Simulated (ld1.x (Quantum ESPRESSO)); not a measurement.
**Pseudopotential generation for francium: TM, PBEsol**

Task: generate the file, and judge it by its errors in other configurations, its logarithmic derivatives, its ghosts and its cutoff.

Method: ld1.x (Quantum ESPRESSO) 7.5, PBEsol, scalar-relativistic.

### 1 Starting point

Typed settings, in words:

```json
{"element": "francium (Fr, Z = 87)", "type": "norm-conserving Troullier–Martins (Kleinman–Bylander form)", "frozen core": "[Rn]", "valence charge": "1", "reference configuration": "7s1 7p0", "partial waves": "7s (bound): rc 4.20 bohr; 7p (bound, empty): rc 4.20 bohr; 6d channel at 0.15 Ry: rc 3.35 bohr", "local potential": "the d channel", "core correction": "a·sin(br)/r model core, default radius (core density twice the valence density)"}
```

The outer shells as boxes (Hund's rule for the drawing; the calculation is spin-unpolarised):

```
[Rn] core
7s [↑ ]
7p [  ][  ][  ]
```

The nodes and maxima of the atom's own shells, from an earlier all-electron run, set the scale for the radii.

All-electron outer shells of the reference configuration (PBEsol, scalar-relativistic, ld1.x):

```
shell  level (eV)  outermost node (bohr)  outermost maximum (bohr)
   6p      -12.24                   1.01                      1.93
   7s       -2.17                   2.12                      4.58
   7p       -0.58                   2.81                      6.92
   6d       -0.21                   1.29                      4.75
```

### 2 Generation

Fr.in reads:

```
 &input
   title='Fr', zed=87., rel=1, dft='PBESOL', iswitch=3,
   config='[Rn] 6d-2 7s1 7p0',
   nld=3, rlderiv=4.55, eminld=-2.0, emaxld=5.0, deld=0.02
 /
 &inputp
   pseudotype=2, tm=.true., lloc=2,
   nlcc=.true.,
   file_pseudopw='Fr.UPF', file_wfcaegen='ae.wfc', file_wfcncgen='nc.wfc', file_beta='beta', file_chi='chi'
 /
3
7S  1  0   1.00   0.00  4.20  4.20  0.0
7P  2  1   0.00   0.00  4.20  4.20  0.0
6D  3  2  -2.00   0.15  3.35  3.35  0.0
 &test
   configts(1)='7s1 7p0'
 /
```

Command:

```
$ ld1.x < Fr.in > Fr.out
```

The output, Fr.out (without the banner and most projector matrices):

```text
     Program LD1 v.7.5
     --------------------------- All-electron run ----------------------------

     Fr
     scalar relativistic calculation

     atomic number is 87.00
     dft =PBESOL   lsd =0 sic =0 latt =0  beta=0.20 tr2=1.0E-14
     Exchange-correlation= PBESOL
                           (   1   4  10   8   0   0   0)
     mesh =1287 r(mesh) = 100.39294 a.u. xmin = -7.00 dx = 0.01250
     1 Ry =  13.60569312 eV, c = 137.03599908

     n l     nl                  e(Ry)          e(Ha)          e(eV)
     1 0     1S 1( 2.00)     -7451.7840     -3725.8920   -101386.6864
     2 0     2S 1( 2.00)     -1363.2261      -681.6130    -18547.6355
     2 1     2P 1( 6.00)     -1151.9427      -575.9714    -15672.9794
     3 0     3S 1( 2.00)      -336.2541      -168.1271     -4574.9704
     3 1     3P 1( 6.00)      -276.7403      -138.3701     -3765.2434
     4 0     4S 1( 2.00)       -81.3250       -40.6625     -1106.4828
     4 1     4P 1( 6.00)       -61.8541       -30.9270      -841.5672
     3 2     3D 1(10.00)      -220.7586      -110.3793     -3003.5732
     5 0     5S 1( 2.00)       -16.3012        -8.1506      -221.7893
     5 1     5P 1( 6.00)       -10.5473        -5.2736      -143.5033
     4 2     4D 1(10.00)       -40.8050       -20.4025      -555.1806
     6 0     6S 1( 2.00)        -2.0971        -1.0486       -28.5326
     5 2     5D 1(10.00)        -4.2346        -2.1173       -57.6147
     4 3     4F 1(14.00)       -17.9501        -8.9751      -244.2237
     6 1     6P 1( 6.00)        -0.8999        -0.4500       -12.2441
     7 0     7S 1( 1.00)        -0.1595        -0.0797        -2.1695
     7 1     7P 1( 0.00)        -0.0427        -0.0213        -0.5806

     final scf error:  6.1E-15 reached in  26 iterations

     Etot =  -48504.842411 Ry,  -24252.421205 Ha, -659942.000820 eV

     Ekin =   55887.821564 Ry,   27943.910782 Ha,  760392.549514 eV
     Encl = -121898.594603 Ry,  -60949.297301 Ha,-1658514.870292 eV
     Eh   =   18349.376926 Ry,    9174.688463 Ha,  249655.991458 eV
     Exc  =    -843.446298 Ry,    -421.723149 Ha,  -11475.671500 eV

     normalization and overlap integrals

     s(1S/1S) =  1.000000  <r> =   0.0148  <r2> =    0.0003  r(max) =   0.0090
     s(2S/2S) =  1.000000  <r> =   0.0622  <r2> =    0.0046  r(max) =   0.0528
     s(2P/2P) =  1.000000  <r> =   0.0572  <r2> =    0.0040  r(max) =   0.0443
     s(3S/3S) =  1.000000  <r> =   0.1605  <r2> =    0.0295  r(max) =   0.1491
     s(3P/3P) =  1.000000  <r> =   0.1635  <r2> =    0.0310  r(max) =   0.1491
     s(4S/4S) =  1.000000  <r> =   0.3502  <r2> =    0.1383  r(max) =   0.3317
     s(4P/4P) =  1.000000  <r> =   0.3752  <r2> =    0.1598  r(max) =   0.3531
     s(3D/3D) =  1.000000  <r> =   0.1484  <r2> =    0.0258  r(max) =   0.1220
     s(5S/5S) =  1.000000  <r> =   0.7495  <r2> =    0.6281  r(max) =   0.7023
     s(5P/5P) =  1.000000  <r> =   0.8475  <r2> =    0.8071  r(max) =   0.7859
     s(4D/4D) =  1.000000  <r> =   0.3915  <r2> =    0.1765  r(max) =   0.3576
     s(6S/6S) =  1.000000  <r> =   1.7607  <r2> =    3.4774  r(max) =   1.5826
     s(5D/5D) =  1.000000  <r> =   1.0345  <r2> =    1.2223  r(max) =   0.9018
     s(4F/4F) =  1.000000  <r> =   0.3972  <r2> =    0.1864  r(max) =   0.3156
     s(6P/6P) =  1.000000  <r> =   2.2575  <r2> =    5.7904  r(max) =   1.9330
     s(7S/7S) =  1.000000  <r> =   5.4863  <r2> =   34.3254  r(max) =   4.5795
     s(7P/7P) =  1.000000  <r> =   8.4940  <r2> =   83.0219  r(max) =   6.9178

     ------------------------ End of All-electron run ------------------------

     --------------------- Generating NC pseudopotential ---------------------

      Generating local pot.: lloc=2, matching radius rcloc =   3.3500

      Computing core charge for nlcc:

       r > 3.89 : true rho core
       r < 3.89 : rho core = a sin(br)/r    a=   0.28  b=   0.71

      Integrated core pseudo-charge :   1.90

      Wfc   7S  rcut= 4.196  Using Troullier-Martins method

      Wfc   7P  rcut= 4.196  Using Troullier-Martins method

     ------------------- End of pseudopotential generation -------------------

     [... the all-electron block is printed once more ...]


     Computing logarithmic derivative in   4.55107
     Computing logarithmic derivative in   4.55107
     Computing the partial wave expansion
     R is outside the sphere for l=    0 j= 0.00
     R is outside the sphere for l=    1 j= 0.00
       no projector for channel:   2

     ---------------------- Testing the pseudopotential ----------------------

     Fr
     scalar relativistic calculation

     atomic number is 87.00   valence charge is  1.00
     dft =PBESOL   lsd =0 sic =0 latt =0  beta=0.20 tr2=1.0E-14
     mesh =1287 r(mesh) = 100.39294 xmin = -7.00 dx = 0.01250

     n l     nl             e AE (Ry)        e PS (Ry)    De AE-PS (Ry)
     1 0     7S   1( 1.00)       -0.15946       -0.15946        0.00000
     2 1     7P   1( 0.00)       -0.04267       -0.04267       -0.00000

     eps = 6.2E-15  iter =  4

     Etot =  -48504.842411 Ry,  -24252.421205 Ha, -659942.000820 eV
     Etotps =    -0.952389 Ry,      -0.476194 Ha,     -12.957909 eV

     Ekin =       0.092207 Ry,       0.046104 Ha,       1.254541 eV
     Encl =      -0.449049 Ry,      -0.224524 Ha,      -6.109621 eV
     Ehrt =       0.164247 Ry,       0.082124 Ha,       2.234699 eV
     Ecxc =      -0.880258 Ry,      -0.440129 Ha,     -11.976522 eV
     (Ecc =      -0.657956 Ry,      -0.328978 Ha,      -8.951943 eV)
     Epseu=       0.120464 Ry,       0.060232 Ha,       1.638994 eV

     ---------------------- End of pseudopotential test ----------------------
```

Run time: 1.6 s. Hardware: 1 thread of Intel Xeon 6975P-C, shared host. (Generation and the later configuration tests together.)

All-electron and pseudo partial waves u(r) = r·R(r), from the program's wave files:

```
r (bohr)    7p AE   7p PS
   0.210  -0.0224  0.0062
   0.420  -0.0037  0.0231
   0.630   0.0798  0.0467
   0.840   0.0529  0.0712
   1.050  -0.0212  0.0911
   1.260  -0.0881  0.1029
   1.470  -0.1295  0.1059
   1.680  -0.1447  0.1022
   1.890  -0.1389  0.0948
   2.100  -0.1184  0.0869
   2.310  -0.0882  0.0809
   2.520  -0.0524  0.0781
   2.730  -0.0140  0.0794
   2.940   0.0250  0.0857
   3.150   0.0632  0.0977
   3.360   0.0999  0.1158
   3.570   0.1345  0.1398
   3.780   0.1667  0.1677
   3.990   0.1965  0.1965
   4.200   0.2238  0.2238
   4.410   0.2488  0.2488
   4.620   0.2713  0.2713
   4.830   0.2915  0.2915
   5.040   0.3095  0.3095
   5.250   0.3253  0.3253
   5.460   0.3389  0.3389
```

### 3 Testing the new file in other configurations

Fr.test.in reads:

```
 &input
   title='Fr', zed=87., rel=1, dft='PBESOL', iswitch=2,
   config='[Rn] 6d-2 7s1 7p0'
 /
 &test
   file_pseudo='Fr.UPF', nconf=3,
   configts(1)='7s1 7p0',
   configts(2)='7s0.5 7p0',
   configts(3)='7s0 7p1'
 /
```

Command:

```
$ ld1.x < Fr.test.in > Fr.test.out
```

Fr.test.out, the pseudopotential blocks:

```text
     ---------------------- Testing the pseudopotential ----------------------

     Fr
     scalar relativistic calculation

     atomic number is 87.00   valence charge is  1.00
     dft =PBESOL   lsd =0 sic =0 latt =0  beta=0.20 tr2=1.0E-14
     mesh =1287 r(mesh) = 100.39294 xmin = -7.00 dx = 0.01250

     n l     nl             e AE (Ry)        e PS (Ry)    De AE-PS (Ry)
     1 0     7S   1( 1.00)       -0.15946       -0.15946        0.00000
     2 1     7P   1( 0.00)       -0.04267       -0.04267       -0.00000

     eps = 5.0E-15  iter =  3

     Etot =  -48504.842411 Ry,  -24252.421205 Ha, -659942.000817 eV
     Etotps =    -0.952389 Ry,      -0.476194 Ha,     -12.957910 eV

     Ekin =       0.092207 Ry,       0.046104 Ha,       1.254541 eV
     Encl =      -0.449049 Ry,      -0.224524 Ha,      -6.109621 eV
     Ehrt =       0.164247 Ry,       0.082124 Ha,       2.234699 eV
     Ecxc =      -0.880258 Ry,      -0.440129 Ha,     -11.976522 eV
     (Ecc =      -0.657956 Ry,      -0.328978 Ha,      -8.951943 eV)
     Epseu=       0.120464 Ry,       0.060232 Ha,       1.638993 eV

     ---------------------- End of pseudopotential test ----------------------

     ---------------------- Testing the pseudopotential ----------------------

     Fr
     [...]
     n l     nl             e AE (Ry)        e PS (Ry)    De AE-PS (Ry)
     1 0     7S   1( 0.50)       -0.28960       -0.28658       -0.00302
     2 1     7P   1( 0.00)       -0.14168       -0.14046       -0.00122

     eps = 7.1E-15  iter = 41

     Etot =  -48504.730647 Ry,  -24252.365323 Ha, -659940.480192 eV
     Etotps =    -0.841159 Ry,      -0.420579 Ha,     -11.444548 eV
     dEtot_ae =       0.111764 Ry
     dEtot_ps =       0.111230 Ry,   Delta E=       0.000534 Ry

     [...]
     ---------------------- End of pseudopotential test ----------------------

     ---------------------- Testing the pseudopotential ----------------------

     Fr
     [...]
     n l     nl             e AE (Ry)        e PS (Ry)    De AE-PS (Ry)
     1 0     7S   1( 0.00)       -0.21189       -0.21340        0.00152
     2 1     7P   1( 1.00)       -0.09239       -0.09089       -0.00150

     eps = 5.8E-15  iter = 14

     Etot =  -48504.725356 Ry,  -24252.362678 Ha, -659940.408210 eV
     Etotps =    -0.834847 Ry,      -0.417423 Ha,     -11.358666 eV
     dEtot_ae =       0.117054 Ry
     dEtot_ps =       0.117542 Ry,   Delta E=      -0.000488 Ry

     [...]
     ---------------------- End of pseudopotential test ----------------------
```

Energies count from the reference configuration 7s1 7p0; the error is all-electron less pseudo.

| valence configuration | charge | ΔE all-electron (eV) | error AE − PS (meV) |
| --- | --- | --- | --- |
| 7s0.5 7p0 | +0.5 | 1.521 | +7.3 |
| 7s0 7p1 | 0 | 1.593 | -6.6 |

### 4 Logarithmic derivatives

Taken from the files of the generation run. The phase is arctan(r·u′/u) with u = r·R, unwrapped, with energies in Ry. A pole is an energy at which the radial function vanishes at the test radius. The pseudo phase is shifted by a multiple of π to meet the all-electron one at the reference energy. Levels narrower than the energy grid can be missing from the poles. The last column is the largest difference on the grid between −1 and +1 Ry.

| channel | radius (bohr) | reference (Ry) | poles AE | poles PS | window around the reference with phases within 0.05 rad (Ry) | largest difference near zero (rad) |
| --- | --- | --- | --- | --- | --- | --- |
| s | 4.55 | -0.16 | 0.67, 3.85 | -0.09, 0.71, 3.05 | below -0.1 | 3.131 |
| p | 4.55 | -0.04 | -0.86, 1.45, 4.90 | 0.13, 2.64 | -0.5 to 0.0 | 2.659 |
| d | 4.55 | 0.15 | 0.43, 2.79 | 0.43, 2.68 | below 1.2 | 0.005 |

Phases (rad) along the scan:

```csv
E (Ry),s AE,s PS,p AE,p PS
-2.00,1.414,1.398,1.402,-1.732
-1.52,1.370,1.365,1.367,-1.756
-1.04,1.308,1.303,1.201,-1.792
-0.56,1.134,1.124,-1.803,-1.858
-0.08,-0.489,-3.454,-2.029,-2.031
0.40,-1.468,-4.591,-3.592,-5.571
0.88,-1.625,-4.756,-4.536,-7.195
1.36,-1.750,-4.896,-4.695,-7.633
1.84,-2.111,-5.682,-4.783,-7.759
2.32,-4.190,-7.646,-4.893,-7.823
2.80,-4.559,-7.811,-5.303,-7.869
3.28,-4.653,-7.889,-7.421,-7.913
3.76,-4.704,-7.978,-7.714,-7.980
4.24,-4.745,-8.295,-7.795,-8.262
4.72,-4.790,-10.627,-7.840,-10.798
```

### 5 Plane-wave convergence, by spherical Bessel functions

This step uses the generator's waves and projectors in a separate script. Basis: spherical Bessel functions vanishing at 20 bohr, q² up to the cutoff; potential fixed at the reference.

All-electron valence levels (Ry): 7s -0.1595, 7p -0.0427. The lowest levels of each channel (Ry) by cutoff; the last column sums, over occupied levels, occupation times the distance from the level at 400 Ry. A positive value at high cutoff is not a bound level.

```
cutoff (Ry)     s #1     p #1     d #1    f #1  Σ f·Δε (mRy)
          6  -0.1598  -0.0401  -0.0143  0.0803           0.1
          8  -0.1598  -0.0410  -0.0145  0.0803           0.0
         10  -0.1598  -0.0413  -0.0145  0.0803           0.0
        400  -0.1599  -0.0418  -0.0145  0.0803           0.0
```

The sum stays within 10 mRy from 6 Ry or less and within 1 mRy from 6 Ry or less. The sum leaves out empty levels, which can need more. Ghost test: no level below the all-electron spectrum of its channel (s, p, d, f tested).

### 6 Results

```
                                                quantity                                                                     value
               cutoffs for 10 and 1 mRy, occupied levels                                             6 Ry or less and 6 Ry or less
                                            bound ghosts  none below the valence levels; a pole at negative energy in s is suspect
                            largest test error (AE − PS)                                                   +7.3 meV, for 7s0.5 7p0
largest phase difference near zero energy, channels read                                                                 3.131 rad
```

What this shows: By total energies transferability is good: the largest error is 7.3 meV on 1.5 eV, for 7s0.5 7p0. The potential is soft on the atom at that tolerance: the looser tolerance needs 6 Ry or less. The ghost test, which looks below the valence levels, finds nothing, but the pseudo curve has an extra pole at negative energy (s at -0.09 Ry): a spurious bound state among the atom's levels is likely, and the file can't be cleared. Of the channels read, s scatters worst near zero energy, by up to 3.13 rad. A step near π is an extra or missing state, not a misfit of shape. The pseudo curves have poles with no partner nearby in the atom's: s at -0.09 Ry, p at 0.13 Ry. At positive energy that is a spurious or a displaced resonance. These are tests on the free atom; a crystal test is still owed.
